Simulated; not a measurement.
# SnP2: one candidate structure, part 2 of 3

Where does SnP2 go from the start given, marcasite type (Pnnm, No. 58)?

DFT PBE, scalar-relativistic, plane waves, PAW. The steps go on from the part before.

### Step 3. A loose first relaxation

input.yaml: that of step 2 with these lines changed.

```diff
@@ -25 +25,6 @@
   eigenvalues: true
+relax:
+  adjacent_minimum: "off"
+  f_tol: 0.04
+  max_steps: 70
+  cell: { stress_tol: 0.4 }
```

What it wrote:

```text
Warning: RAYON_NUM_THREADS=1 ignored (pool sized by the plan → 1); use --threads N
Engine: dft, x86_64-unknown-linux-gnu
Pseudopotentials: kind: paw
Pseudopotential: Sn, paw, valence charge 14, recommended cutoff 420 eV (normal), Sn.paw
Pseudopotential: P, paw, valence charge 5, recommended cutoff 420 eV (normal), P.paw
Functional definition: PBE
  parameter kappa = 0.804
  parameter beta = 0.06672455060314922
  exchange = pbe_x(kappa = kappa, mu = beta*pi^2/3)
  correlation = pbe_c(beta = beta)
Crystal: 6 atoms, lattice volume = 109.885 Å³
Basis set: ecut = 420 eV, 2145 PW (Γ), exchange–correlation on 72×90×50 points (8 copies of the dense FFT grid, shifted against one another)
Bands: 30, of which v1, the nominal top of the filled ones, is band 24 counted from 1 (23 counted from 0)
Symmetry: 8 space group operations
Space group: Pnnm (ITA 58), of the structure as read, at distance tolerance 4.8e-5 Å
k-points: 36 of 96
Non-local potential: Sn, projectors of the file, l = 0: 2, l = 1: 2, l = 2: 2, l = 3: 2
Non-local potential: P, projectors of the file, l = 0: 2, l = 1: 2, l = 2: 2
PAW form: soft (Blöchl's): semilocal exchange-correlation on the pseudo side does not see the compensation charge
PAW one-centre angular grid: Sn, 590 points (default); XC on 64 Gauss nodes
PAW one-centre angular grid: P, 110 points (default); XC on 64 Gauss nodes
Initial density: superposition of atomic densities (neutral atoms: chi_scale 0, normalization atom), corrected by the library's trained network
Initial wavefunctions: pseudopotential atomic-orbital guess
Functional: x = pbe(κ = 0.804, μ = 0.2195149727645171), c = pbe(β = 0.06672455060314922)
SCF iter   1: F=—  HF=-15068.355677 eV  |F-HF|=—  |Δ(HF+E_count)|=         —  Δρ=2.14e-3  dr2=5.17e-3  ethr=1.77e-3  ⟨swp⟩=8.1  Hψ=6073  notcnv=0
preconditioner: auto → Kerker (q_TF=auto, 2.377 Å⁻¹)  [metal: Δε(μ)=0.082 eV  Ē_g=15.286 eV  σ=0.100 eV  W_gap=0.40  n_scr=28 (ndim 8)  ℏωp=24.5 eV  f_vac=0.000  D(μ)=1.36/eV (n_scr^D=4)]
SCF iter   2: F=—  HF=-15068.355262 eV  |F-HF|=—  |Δ(HF+E_count)|=   4.15e-4  Δρ=1.27e-3  dr2=1.96e-3  ethr=1.08e-5  ⟨swp⟩=2.5  Hψ=2239  notcnv=0  defer=2
SCF iter   3: F=—  HF=-15068.355039 eV  |F-HF|=—  |Δ(HF+E_count)|=   2.23e-4  Δρ=3.17e-4  dr2=1.24e-4  ethr=4.08e-6  ⟨swp⟩=2.7  Hψ=1786  notcnv=0  defer=2
SCF iter   4: F=—  HF=-15068.355010 eV  |F-HF|=—  |Δ(HF+E_count)|=   2.87e-5  Δρ=1.56e-4  dr2=3.26e-5  ethr=2.58e-7  ⟨swp⟩=2.1  Hψ=1856  notcnv=0  defer=2
SCF iter   5: F=—  HF=-15068.355015 eV  |F-HF|=—  |Δ(HF+E_count)|=   4.69e-6  Δρ=4.39e-5  dr2=3.13e-6  ethr=6.79e-8  ⟨swp⟩=3.0  Hψ=1979  notcnv=0  defer=2
SCF iter   6: F=—  HF=-15068.355016 eV  |F-HF|=—  |Δ(HF+E_count)|=   1.21e-6  Δρ=9.59e-6  dr2=1.00e-7  ethr=6.53e-9  ⟨swp⟩=2.1  Hψ=1559  notcnv=0  defer=2
SCF iter   7: F=-15068.355016 eV  HF=-15068.355016 eV  |F-HF|=2.50e-9  |Δ(HF+E_count)|=   6.40e-8  Δρ=2.15e-6  dr2=6.91e-9  ethr=2.08e-10  ⟨swp⟩=9.9  Hψ=4926  notcnv=0
SCF 1 converged in 7 iterations: F = -15068.355016 eV  dr2 = 6.91e-9
relax step   1: F+E_penalty+E_count = -15068.35501601 eV  Δ(F+E_penalty+E_count) = +0.000e0 eV  max|allowed force component| = 2.453e0 eV/Å  Δτ_max = 0.0000 Å  P = +22.139 GPa  Ω = 109.885 Å³  (7 SCF iters, dr2 threshold 1.00e-7 eV, accepted)
Crystal: 6 atoms, lattice volume = 124.594 Å³
Basis set: ecut = 420 eV, 2433 PW (Γ), exchange–correlation on 72×90×50 points (8 copies of the dense FFT grid, shifted against one another)
Initial density: handed on by an earlier stage of this run
Initial wavefunctions: those handed on with the density
iter 1 solved again at ethr=2.59e-4 eV; its pass at ethr=3.10e-3 eV (dr2=1.24e-1 eV) is discarded
SCF iter   1: F=—  HF=-15070.614689 eV  |F-HF|=—  |Δ(HF+E_count)|=         —  Δρ=9.85e-3  dr2=1.27e-1  ethr=2.59e-4  ⟨swp⟩=1.8  Hψ=7628  notcnv=0
preconditioner: auto → Kerker (q_TF=auto, 2.327 Å⁻¹)  [metal: Δε(μ)=0.045 eV  Ē_g=14.926 eV  σ=0.100 eV  W_gap=0.25  n_scr=28 (ndim 8)  ℏωp=23.0 eV  f_vac=0.000  D(μ)=1.51/eV (n_scr^D=4)]
SCF iter   2: F=—  HF=-15070.597687 eV  |F-HF|=—  |Δ(HF+E_count)|=   1.70e-2  Δρ=5.83e-3  dr2=4.58e-2  ethr=2.59e-4  ⟨swp⟩=1.4  Hψ=1106  notcnv=0
SCF iter   3: F=—  HF=-15070.592100 eV  |F-HF|=—  |Δ(HF+E_count)|=   5.59e-3  Δρ=8.78e-4  dr2=1.33e-3  ethr=9.53e-5  ⟨swp⟩=2.0  Hψ=1488  notcnv=0
SCF iter   4: F=—  HF=-15070.592602 eV  |F-HF|=—  |Δ(HF+E_count)|=   5.02e-4  Δρ=2.46e-4  dr2=1.31e-4  ethr=2.76e-6  ⟨swp⟩=2.0  Hψ=1570  notcnv=0
SCF iter   5: F=—  HF=-15070.592655 eV  |F-HF|=—  |Δ(HF+E_count)|=   5.29e-5  Δρ=1.02e-4  dr2=1.83e-5  ethr=2.73e-7  ⟨swp⟩=2.2  Hψ=1972  notcnv=0
SCF iter   6: F=—  HF=-15070.592666 eV  |F-HF|=—  |Δ(HF+E_count)|=   1.08e-5  Δρ=2.94e-5  dr2=1.38e-6  ethr=3.81e-8  ⟨swp⟩=2.0  Hψ=1788  notcnv=0
SCF iter   7: F=-15070.592667 eV  HF=-15070.592666 eV  |F-HF|=6.98e-8  |Δ(HF+E_count)|=   8.64e-7  Δρ=7.75e-6  dr2=1.10e-7  ethr=1.25e-9  ⟨swp⟩=8.5  Hψ=4968  notcnv=0
SCF 2 converged in 7 iterations: F = -15070.592667 eV  dr2 = 1.10e-7
relax step   2: F+E_penalty+E_count = -15070.59266652 eV  Δ(F+E_penalty+E_count) = -2.238e0 eV  max|allowed force component| = 1.128e0 eV/Å  Δτ_max = 0.1206 Å  P = +4.439 GPa  Ω = 124.594 Å³  energy of the carried Pulay correction = -5.972e-3 eV  (7 SCF iters, dr2 threshold 6.00e-7 eV, accepted)
Crystal: 6 atoms, lattice volume = 128.652 Å³
Basis set: ecut = 420 eV, 2537 PW (Γ), exchange–correlation on 72×90×50 points (8 copies of the dense FFT grid, shifted against one another)
iter 1 solved again at ethr=3.61e-5 eV; its pass at ethr=3.10e-3 eV (dr2=1.73e-2 eV) is discarded
SCF iter   1: F=—  HF=-15070.877388 eV  |F-HF|=—  |Δ(HF+E_count)|=         —  Δρ=3.78e-3  dr2=1.81e-2  ethr=3.61e-5  ⟨swp⟩=2.8  Hψ=7516  notcnv=0
preconditioner: auto → Kerker (q_TF=auto, 2.315 Å⁻¹)  [metal: Δε(μ)=0.026 eV  Ē_g=14.873 eV  σ=0.100 eV  W_gap=0.14  n_scr=28 (ndim 8)  ℏωp=22.7 eV  f_vac=0.000  D(μ)=2.01/eV (n_scr^D=10)]
SCF iter   2: F=—  HF=-15070.874561 eV  |F-HF|=—  |Δ(HF+E_count)|=   2.83e-3  Δρ=2.25e-3  dr2=6.43e-3  ethr=3.61e-5  ⟨swp⟩=1.1  Hψ=1084  notcnv=0
SCF iter   3: F=—  HF=-15070.873310 eV  |F-HF|=—  |Δ(HF+E_count)|=   1.25e-3  Δρ=2.75e-4  dr2=1.06e-4  ethr=1.34e-5  ⟨swp⟩=2.1  Hψ=1565  notcnv=0
SCF iter   4: F=—  HF=-15070.873343 eV  |F-HF|=—  |Δ(HF+E_count)|=   3.33e-5  Δρ=8.69e-5  dr2=1.39e-5  ethr=2.22e-7  ⟨swp⟩=3.0  Hψ=2260  notcnv=0
SCF iter   5: F=—  HF=-15070.873344 eV  |F-HF|=—  |Δ(HF+E_count)|=   9.54e-7  Δρ=2.74e-5  dr2=1.26e-6  ethr=2.89e-8  ⟨swp⟩=2.0  Hψ=1938  notcnv=0
SCF iter   6: F=-15070.873345 eV  HF=-15070.873345 eV  |F-HF|=4.29e-8  |Δ(HF+E_count)|=   7.65e-7  Δρ=9.07e-6  dr2=1.30e-7  ethr=1.25e-9  ⟨swp⟩=8.5  Hψ=4990  notcnv=0
SCF 3 converged in 6 iterations: F = -15070.873345 eV  dr2 = 1.30e-7
relax step   3: F+E_penalty+E_count = -15070.87334458 eV  Δ(F+E_penalty+E_count) = -2.807e-1 eV  max|allowed force component| = 8.320e-1 eV/Å  Δτ_max = 0.0468 Å  P = +2.165 GPa  Ω = 128.652 Å³  energy of the carried Pulay correction = -7.491e-3 eV  (6 SCF iters, dr2 threshold 6.00e-7 eV, accepted)
Crystal: 6 atoms, lattice volume = 131.538 Å³
Basis set: ecut = 420 eV, 2569 PW (Γ), exchange–correlation on 72×90×50 points (8 copies of the dense FFT grid, shifted against one another)
iter 1 solved again at ethr=2.34e-4 eV; its pass at ethr=3.10e-3 eV (dr2=1.12e-1 eV) is discarded
SCF iter   1: F=—  HF=-15070.966514 eV  |F-HF|=—  |Δ(HF+E_count)|=         —  Δρ=7.87e-3  dr2=1.17e-1  ethr=2.34e-4  ⟨swp⟩=1.9  Hψ=6942  notcnv=0
preconditioner: auto → Kerker (q_TF=auto, 2.306 Å⁻¹)  [metal: Δε(μ)=0.059 eV  Ē_g=14.883 eV  σ=0.100 eV  W_gap=0.31  n_scr=28 (ndim 8)  ℏωp=22.4 eV  f_vac=0.000  D(μ)=1.79/eV (n_scr^D=8)]
SCF iter   2: F=—  HF=-15070.943311 eV  |F-HF|=—  |Δ(HF+E_count)|=   2.32e-2  Δρ=4.49e-3  dr2=3.70e-2  ethr=2.34e-4  ⟨swp⟩=1.5  Hψ=1142  notcnv=0
SCF iter   3: F=—  HF=-15070.934249 eV  |F-HF|=—  |Δ(HF+E_count)|=   9.06e-3  Δρ=5.62e-4  dr2=4.13e-4  ethr=7.72e-5  ⟨swp⟩=2.1  Hψ=1620  notcnv=0
SCF iter   4: F=—  HF=-15070.934295 eV  |F-HF|=—  |Δ(HF+E_count)|=   4.59e-5  Δρ=1.73e-4  dr2=8.97e-5  ethr=8.60e-7  ⟨swp⟩=2.8  Hψ=1711  notcnv=0
SCF iter   5: F=—  HF=-15070.934293 eV  |F-HF|=—  |Δ(HF+E_count)|=   2.54e-6  Δρ=5.31e-5  dr2=6.18e-6  ethr=1.87e-7  ⟨swp⟩=2.2  Hψ=1603  notcnv=0
SCF iter   6: F=—  HF=-15070.934296 eV  |F-HF|=—  |Δ(HF+E_count)|=   3.10e-6  Δρ=2.19e-5  dr2=9.15e-7  ethr=1.25e-9  ⟨swp⟩=10.2  Hψ=5973  notcnv=0
SCF iter   7: F=-15070.934296 eV  HF=-15070.934296 eV  |F-HF|=3.69e-8  |Δ(HF+E_count)|=   5.79e-7  Δρ=4.62e-6  dr2=3.58e-8  ethr=1.25e-9  ⟨swp⟩=6.1  Hψ=4450  notcnv=0
SCF 4 converged in 7 iterations: F = -15070.934296 eV  dr2 = 3.58e-8
relax step   4: F+E_penalty+E_count = -15070.93429640 eV  Δ(F+E_penalty+E_count) = -6.095e-2 eV  max|allowed force component| = 9.553e-1 eV/Å  Δτ_max = 0.1009 Å  P = +2.774 GPa  Ω = 131.538 Å³  energy of the carried Pulay correction = -8.540e-3 eV  (7 SCF iters, dr2 threshold 6.00e-7 eV, accepted)
Crystal: 6 atoms, lattice volume = 139.933 Å³
Basis set: ecut = 420 eV, 2741 PW (Γ), exchange–correlation on 72×90×50 points (8 copies of the dense FFT grid, shifted against one another)
iter 1 solved again at ethr=1.13e-4 eV; its pass at ethr=3.10e-3 eV (dr2=5.44e-2 eV) is discarded
SCF iter   1: F=—  HF=-15071.002807 eV  |F-HF|=—  |Δ(HF+E_count)|=         —  Δρ=4.80e-3  dr2=5.62e-2  ethr=1.13e-4  ⟨swp⟩=2.0  Hψ=6685  notcnv=0
preconditioner: auto → Kerker (q_TF=auto, 2.283 Å⁻¹)  [metal: Δε(μ)=0.028 eV  Ē_g=14.643 eV  σ=0.100 eV  W_gap=0.15  n_scr=32 (ndim 8)  ℏωp=21.7 eV  f_vac=0.000  D(μ)=2.35/eV (n_scr^D=10)]
SCF iter   2: F=—  HF=-15070.990469 eV  |F-HF|=—  |Δ(HF+E_count)|=   1.23e-2  Δρ=2.71e-3  dr2=1.73e-2  ethr=1.13e-4  ⟨swp⟩=1.3  Hψ=1182  notcnv=0
SCF iter   3: F=—  HF=-15070.986379 eV  |F-HF|=—  |Δ(HF+E_count)|=   4.09e-3  Δρ=4.59e-4  dr2=3.98e-4  ethr=3.60e-5  ⟨swp⟩=2.1  Hψ=1584  notcnv=0
SCF iter   4: F=—  HF=-15070.986556 eV  |F-HF|=—  |Δ(HF+E_count)|=   1.77e-4  Δρ=1.57e-4  dr2=6.94e-5  ethr=8.29e-7  ⟨swp⟩=2.6  Hψ=1755  notcnv=0
SCF iter   5: F=—  HF=-15070.986590 eV  |F-HF|=—  |Δ(HF+E_count)|=   3.44e-5  Δρ=4.96e-5  dr2=4.21e-6  ethr=1.45e-7  ⟨swp⟩=2.5  Hψ=1896  notcnv=0
SCF iter   6: F=—  HF=-15070.986594 eV  |F-HF|=—  |Δ(HF+E_count)|=   3.88e-6  Δρ=1.76e-5  dr2=7.25e-7  ethr=1.25e-9  ⟨swp⟩=9.6  Hψ=5654  notcnv=0
SCF iter   7: F=-15070.986595 eV  HF=-15070.986595 eV  |F-HF|=1.71e-8  |Δ(HF+E_count)|=   5.70e-7  Δρ=4.26e-6  dr2=4.12e-8  ethr=1.25e-9  ⟨swp⟩=6.1  Hψ=4508  notcnv=0
SCF 5 converged in 7 iterations: F = -15070.986595 eV  dr2 = 4.12e-8
relax step   5: F+E_penalty+E_count = -15070.98659457 eV  Δ(F+E_penalty+E_count) = -5.230e-2 eV  max|allowed force component| = 2.010e-1 eV/Å  Δτ_max = 0.0357 Å  P = -2.572 GPa  Ω = 139.933 Å³  energy of the carried Pulay correction = -1.146e-2 eV  (7 SCF iters, dr2 threshold 6.00e-7 eV, accepted)
Crystal: 6 atoms, lattice volume = 132.461 Å³
Basis set: ecut = 420 eV, 2597 PW (Γ), exchange–correlation on 72×90×50 points (8 copies of the dense FFT grid, shifted against one another)
iter 1 solved again at ethr=2.85e-5 eV; its pass at ethr=3.10e-3 eV (dr2=1.37e-2 eV) is discarded
SCF iter   1: F=—  HF=-15071.030660 eV  |F-HF|=—  |Δ(HF+E_count)|=         —  Δρ=2.99e-3  dr2=1.38e-2  ethr=2.85e-5  ⟨swp⟩=2.0  Hψ=6680  notcnv=0
preconditioner: auto → Kerker (q_TF=auto, 2.304 Å⁻¹)  [metal: Δε(μ)=0.094 eV  Ē_g=14.825 eV  σ=0.100 eV  W_gap=0.47  n_scr=28 (ndim 8)  ℏωp=22.4 eV  f_vac=0.000  D(μ)=1.53/eV (n_scr^D=4)]
SCF iter   2: F=—  HF=-15071.028365 eV  |F-HF|=—  |Δ(HF+E_count)|=   2.29e-3  Δρ=1.85e-3  dr2=5.65e-3  ethr=2.85e-5  ⟨swp⟩=1.1  Hψ=1085  notcnv=0
SCF iter   3: F=—  HF=-15071.027663 eV  |F-HF|=—  |Δ(HF+E_count)|=   7.02e-4  Δρ=3.90e-4  dr2=3.38e-4  ethr=1.18e-5  ⟨swp⟩=2.0  Hψ=1552  notcnv=0
SCF iter   4: F=—  HF=-15071.027749 eV  |F-HF|=—  |Δ(HF+E_count)|=   8.61e-5  Δρ=1.81e-4  dr2=8.78e-5  ethr=7.03e-7  ⟨swp⟩=2.2  Hψ=1575  notcnv=0
SCF iter   5: F=—  HF=-15071.027750 eV  |F-HF|=—  |Δ(HF+E_count)|=   1.14e-6  Δρ=4.86e-5  dr2=4.57e-6  ethr=1.83e-7  ⟨swp⟩=2.0  Hψ=1582  notcnv=0
SCF iter   6: F=-15071.027754 eV  HF=-15071.027754 eV  |F-HF|=1.46e-7  |Δ(HF+E_count)|=   3.89e-6  Δρ=1.39e-5  dr2=4.29e-7  ethr=1.25e-9  ⟨swp⟩=5.5  Hψ=5877  notcnv=0
SCF 6 converged in 6 iterations: F = -15071.027754 eV  dr2 = 4.29e-7
relax step   6: F+E_penalty+E_count = -15071.02775354 eV  Δ(F+E_penalty+E_count) = -4.116e-2 eV  max|allowed force component| = 8.952e-2 eV/Å  Δτ_max = 0.0192 Å  P = +1.114 GPa  Ω = 132.461 Å³  energy of the carried Pulay correction = -8.871e-3 eV  (6 SCF iters, dr2 threshold 6.00e-7 eV, accepted)
Crystal: 6 atoms, lattice volume = 134.449 Å³
Basis set: ecut = 420 eV, 2641 PW (Γ), exchange–correlation on 72×90×50 points (8 copies of the dense FFT grid, shifted against one another)
iter 1 solved again at ethr=1.98e-6 eV; its pass at ethr=3.10e-3 eV (dr2=9.51e-4 eV) is discarded
SCF iter   1: F=—  HF=-15071.036003 eV  |F-HF|=—  |Δ(HF+E_count)|=         —  Δρ=9.02e-4  dr2=1.19e-3  ethr=1.98e-6  ⟨swp⟩=3.1  Hψ=6723  notcnv=0
preconditioner: auto → Kerker (q_TF=auto, 2.298 Å⁻¹)  [metal: Δε(μ)=0.060 eV  Ē_g=14.776 eV  σ=0.100 eV  W_gap=0.32  n_scr=28 (ndim 8)  ℏωp=22.2 eV  f_vac=0.000  D(μ)=1.74/eV (n_scr^D=4)]
SCF iter   2: F=—  HF=-15071.035834 eV  |F-HF|=—  |Δ(HF+E_count)|=   1.69e-4  Δρ=5.56e-4  dr2=4.89e-4  ethr=1.98e-6  ⟨swp⟩=1.1  Hψ=1084  notcnv=0
SCF iter   3: F=—  HF=-15071.035767 eV  |F-HF|=—  |Δ(HF+E_count)|=   6.71e-5  Δρ=1.07e-4  dr2=2.58e-5  ethr=1.02e-6  ⟨swp⟩=2.0  Hψ=1537  notcnv=0
SCF iter   4: F=—  HF=-15071.035777 eV  |F-HF|=—  |Δ(HF+E_count)|=   1.02e-5  Δρ=3.84e-5  dr2=3.62e-6  ethr=5.37e-8  ⟨swp⟩=2.2  Hψ=1598  notcnv=0
SCF iter   5: F=-15071.035778 eV  HF=-15071.035778 eV  |F-HF|=2.73e-7  |Δ(HF+E_count)|=   8.36e-7  Δρ=1.29e-5  dr2=2.64e-7  ethr=1.25e-9  ⟨swp⟩=8.6  Hψ=5524  notcnv=0
SCF 7 converged in 5 iterations: F = -15071.035778 eV  dr2 = 2.64e-7
relax step   7: F+E_penalty+E_count = -15071.03577823 eV  Δ(F+E_penalty+E_count) = -8.025e-3 eV  max|allowed force component| = 9.130e-3 eV/Å  Δτ_max = 0.0101 Å  P = +0.008 GPa  Ω = 134.449 Å³  energy of the carried Pulay correction = -9.574e-3 eV  (5 SCF iters, dr2 threshold 6.00e-7 eV, accepted)
Basis set: ecut = 420 eV, 2641 PW (Γ), exchange–correlation on 72×90×60 points (8 copies of the dense FFT grid, shifted against one another)
Initial wavefunctions: pseudopotential atomic-orbital guess (no wavefunctions were taken with the density)
iter 1 solved again at ethr=7.42e-7 eV; its pass at ethr=3.10e-3 eV (dr2=3.56e-4 eV) is discarded
SCF iter   1: F=—  HF=-15071.050883 eV  |F-HF|=—  |Δ(HF+E_count)|=         —  Δρ=2.47e-4  dr2=9.44e-6  ethr=7.42e-7  ⟨swp⟩=4.0  Hψ=8533  notcnv=0
preconditioner: auto → Kerker (q_TF=auto, 2.298 Å⁻¹)  [metal: Δε(μ)=0.062 eV  Ē_g=14.775 eV  σ=0.100 eV  W_gap=0.33  n_scr=28 (ndim 8)  ℏωp=22.2 eV  f_vac=0.000  D(μ)=1.75/eV (n_scr^D=4)]
SCF iter   2: F=—  HF=-15071.050925 eV  |F-HF|=—  |Δ(HF+E_count)|=   4.26e-5  Δρ=1.32e-4  dr2=2.81e-6  ethr=1.97e-8  ⟨swp⟩=2.0  Hψ=1950  notcnv=0
SCF iter   3: F=—  HF=-15071.050946 eV  |F-HF|=—  |Δ(HF+E_count)|=   2.06e-5  Δρ=1.99e-5  dr2=1.12e-7  ethr=5.85e-9  ⟨swp⟩=2.0  Hψ=1643  notcnv=0
SCF iter   4: F=—  HF=-15071.050946 eV  |F-HF|=—  |Δ(HF+E_count)|=   4.44e-7  Δρ=2.81e-6  dr2=8.86e-9  ethr=2.34e-10  ⟨swp⟩=3.1  Hψ=2290  notcnv=0
SCF iter   5: F=-15071.050946 eV  HF=-15071.050946 eV  |F-HF|=1.04e-9  |Δ(HF+E_count)|=   1.12e-8  Δρ=7.27e-7  dr2=1.40e-9  ethr=8.00e-12  ⟨swp⟩=8.2  Hψ=4793  notcnv=0
SCF 8 converged in 5 iterations: F = -15071.050946 eV  dr2 = 1.40e-9
relax step   8: F+E_penalty+E_count = -15071.05094645 eV  Δ(F+E_penalty+E_count) = -1.517e-2 eV  max|allowed force component| = 1.050e-2 eV/Å  Δτ_max = 0.0000 Å  P = +0.122 GPa  Ω = 134.449 Å³  stress off target by 1.51e-1 GPa  SCF on the basis re-selected at this cell (its energy is not comparable with the rows above)  (5 SCF iters)
basis re-selected at this cell: Δ(F+E_penalty+E_count) = -1.517e-2 eV, ΔP = +0.113 GPa vs the last step (what re-selecting the basis moved, of the pressure what is left beyond the Pulay correction that the steps carried, after the strain that the cell walked since its last selection, with what the two solves' SCF thresholds leave and, on support functions, any second-order correction that the steps lacked; it is no measure of the basis error at this ecutwfc). The dense FFT grid was sized anew with the basis: this SCF ran on 36×45×30 points, the steps before it on 36×45×25, so part of this shift can come from that change (see relax.cell in the input reference). This SCF's stress stands 1.51e-1 GPa from its target on what of the cell is left free (relax.cell.stress_tol is 4.00e-1 GPa) and its largest allowed force component is 1.05e-2 eV/Å (relax.f_tol is 4.00e-2 eV/Å): within both
SCF converged after 5 iterations
Free energy (F): -15071.050946 eV
Harris-Foulkes:  -15071.050946 eV  (|F-HF|=1.04e-9)
Internal energy: -15071.042196 eV  (E = F + TS)
E sigma→0 (E₀):  -15071.046571 eV
Entropy (-TS):   -0.008750 eV (-1.458 meV/atom)
Fermi energy:    8.283495 eV
--- Per-component energies (eV) ---
  E_band       = -193.234176
  E_kinetic    = 651.444342
  E_local      = -2422.254243  (includes V_loc(G=0)·N_el)
  E_nonlocal   = 72.443415
  E_hartree    = 1342.618655
  E_xc         = -1007.869515
  E_vxc        = -431.409820  (∫ρ·V_xc dr)
  E_paw        = -10555.241969  (= ΣΔE_a)
  E_vpaw       = -748.695970  (= ΣTr[D̂ρ^β])
  E_aug_tail   = 0.000012  (compensation charges beyond the density's cutoff)
  E_ewald      = -3152.182893
  E_smearing   = -0.008750  (= −TS)
  E_closure    = 0.000000  (closes the sum)
  Σ components = -15071.050946   (vs F -15071.050946, Δ=0.00e0)
--- Forces (eV/Å), atoms counted from 1 ---
  atom   1  Sn     0.00000000     0.00000000     0.00000000
  atom   2  Sn     0.00000000     0.00000000     0.00000000
  atom   3  P      0.01049598     0.00003918     0.00000000
  atom   4  P     -0.01049598    -0.00003918     0.00000000
  atom   5  P      0.01049598    -0.00003918     0.00000000
  atom   6  P     -0.01049598     0.00003918     0.00000000
  max |Σ_I F_I| component: 0.00e0 eV/Å
--- Stress (GPa, compression-positive) ---
        0.125041       0.000000       0.000000
        0.000000       0.151023       0.000000
        0.000000       0.000000       0.088608
  P = ⅓ Tr σ = 0.1216 GPa (1.216 kbar)
--- Band table (eV; the first three rows and the last of 36) ---
  k-point 0: bands = ["-13.3681", "-13.3476", "-13.3331", "-13.3301", "-13.3179", "-13.3124", "-13.3116", "-13.3030", "-13.3016", "-13.2972", "-5.2728", "-3.6647", "-0.7780", "-0.4393", "0.3222", "1.7298", "3.6845", "4.4596", "4.8626", "4.8914", "6.0671", "8.1805", "8.6583", "8.7926", "8.8584", "9.4783", "10.2480", "10.7894", "11.0089", "11.8445"]
  k-point 1: bands = ["-13.3625", "-13.3439", "-13.3378", "-13.3352", "-13.3158", "-13.3104", "-13.3083", "-13.3045", "-13.3010", "-13.2996", "-5.1091", "-3.6413", "-0.6249", "-0.3001", "0.3013", "1.5895", "3.5927", "3.8772", "4.7622", "5.2690", "5.5033", "7.5080", "7.8340", "7.9069", "8.6515", "10.0803", "10.4422", "11.2923", "11.6390", "11.8194"]
  k-point 2: bands = ["-13.3514", "-13.3470", "-13.3456", "-13.3401", "-13.3124", "-13.3081", "-13.3073", "-13.3044", "-13.2987", "-13.2963", "-4.6603", "-3.7069", "-0.2464", "-0.0059", "0.2541", "1.1080", "3.1359", "4.1976", "4.3162", "4.4131", "6.0093", "6.0378", "6.8883", "6.9822", "8.5622", "9.4081", "10.0791", "10.9976", "11.5428", "13.2293"]
  k-point 35: bands = ["-13.3543", "-13.3543", "-13.3419", "-13.3419", "-13.3088", "-13.3088", "-13.3078", "-13.3078", "-13.2918", "-13.2918", "-3.6610", "-3.6610", "-1.1812", "-1.1812", "0.6868", "0.6868", "3.0246", "3.0246", "5.2227", "5.2227", "5.9576", "5.9576", "7.2640", "7.2640", "9.4384", "9.4384", "11.6431", "11.6431", "11.6950", "11.6950"]
--- Relaxed structure (7 steps of the walk, 7 accepted, 1 SCFs on fresh bases) ---
  F+E_penalty+E_count = -15071.05094645 eV   max|allowed force component| = 1.050e-2 eV/Å   (the final SCF, on the basis selected at the relaxed cell)
  cell:  # Å, volume = 134.4490 Å³
    - [5.144035113964095, 0.0, 0.0]
    - [0.0, 6.415437568110816, 0.0]
    - [0.0, 0.0, 4.07406011629125]
  atoms:
    - { symbol: Sn, position: [-9.426833233779936e-19, 1.930948963561832e-19, 0.0] }
    - { symbol: Sn, position: [0.5, 0.5, 0.5] }
    - { symbol: P, position: [0.16835178834053388, 0.40285270848994253, 0.0] }
    - { symbol: P, position: [0.8316482116594661, 0.5971472915100574, 0.0] }
    - { symbol: P, position: [0.668351788340534, 0.09714729151005752, 0.5] }
    - { symbol: P, position: [0.3316482116594661, 0.9028527084899426, 0.5] }
```

Run time: 51 s. Hardware: 1 thread of an x86-64 CPU, shared host; peak memory 0.5 GiB.

Step by step:

```
step  energy from step 1 (eV/cell)  largest force component (eV/Å)  pressure (GPa)  volume (Å³)
   1                        0.0000                          2.4534           22.14       109.89
   2                       -2.2377                          1.1281            4.44       124.59
   3                       -2.5183                          0.8320            2.16       128.65
   4                       -2.5793                          0.9553            2.77       131.54
   5                       -2.6316                          0.2010           -2.57       139.93
   6                       -2.6727                          0.0895            1.11       132.46
   7                       -2.6808                          0.0091            0.01       134.45
   8                       -2.6959                          0.0105            0.12       134.45
```

Step 1 is the start. Step 8 repeats the geometry before it on a plane-wave basis chosen anew for that cell, so its energy need not be comparable with the rows above.

|  | before | after | change |
| --- | --- | --- | --- |
| a (Å) | 4.907 | 5.144 | +4.8 % |
| b (Å) | 5.989 | 6.415 | +7.1 % |
| c (Å) | 3.739 | 4.074 | +9.0 % |
| volume (Å³/atom) | 18.31 | 22.41 | +22.4 % |
| shortest distance (Å) | 2.445 | 2.134 | -12.7 % |
| space group (0.01 Å) | Pnnm | Pnnm | same |

The run keeps the 8 symmetry operations of the start, so it could not have lowered the symmetry.

(Continued in part 3 of 3.)
